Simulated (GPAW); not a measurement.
## MgB in GPAW: the effect of functional

Crystal: MgB.

```
Mg B
1.0
     2.89515    0.00000    0.00000
     0.00000    2.89515    0.00000
     0.00000    0.00000    2.89515
Mg B
1 1
Direct
  0.00000 0.00000 0.00000
  0.50000 0.50000 0.50000
```

The cell was built by a generator and needn't be a form met in nature.

Alike in all runs:

| Quantity | Value |
| --- | --- |
| Program | GPAW 26.7.0 |
| Task | relaxation of cell and atoms |
| Cutoff | 800 eV |
| Basis | pw |
| k mesh | 9 × 9 × 9 |
| Occupations | fermi-dirac, width 0.05 eV |
| Spin | no spin polarisation |

Each run relaxes the cell or the atoms first.

```csv
functional,potentials or basis,relaxed volume (Å³/atom)
LDA,the program's PAW data sets (release 1.2.1) made for this functional,?
PBE,GPAW PAW data sets (gpaw-data 1.2.1),12.13
BLYP,PAW data sets generated in the run's folder for this functional,12.48
AM05,PAW data sets generated in the run's folder for this functional,11.82
RPBE,the program's PAW data sets (release 1.2.1) made for this functional,12.50
r2SCAN,GPAW PAW data sets (gpaw-data 1.2.1),12.04
PW91,PAW data sets generated in the run's folder for this functional,12.13
PBEsol,PAW data sets generated in the run's folder for this functional,11.86
revPBE,the program's PAW data sets (release 1.2.1) made for this functional,12.43
```

Q: What does the run with functional LDA give?

A: Relaxed volume 11.41 Å³/atom.

Caveats: the real-space grid changes only in steps as the cell moves; the relaxation stopped at its first step, so nothing moved (some runs); the PAW data sets were made with another functional, which shifts forces and pressure a little (some runs).

Run times: 9 timed runs behind this (inputs of 2 atoms) took 7.4 to 67 s of wall time each (median 18 s), on one thread of Arm Neoverse V2. For example: PBE cell relaxation, 7.4 s; BLYP cell relaxation, 16 s; revPBE cell relaxation, 17 s; PBEsol cell relaxation, 18 s; AM05 cell relaxation, 19 s; r2SCAN cell relaxation, 67 s. Each time covers all that its run computed. The hosts were shared, so the times are rough.
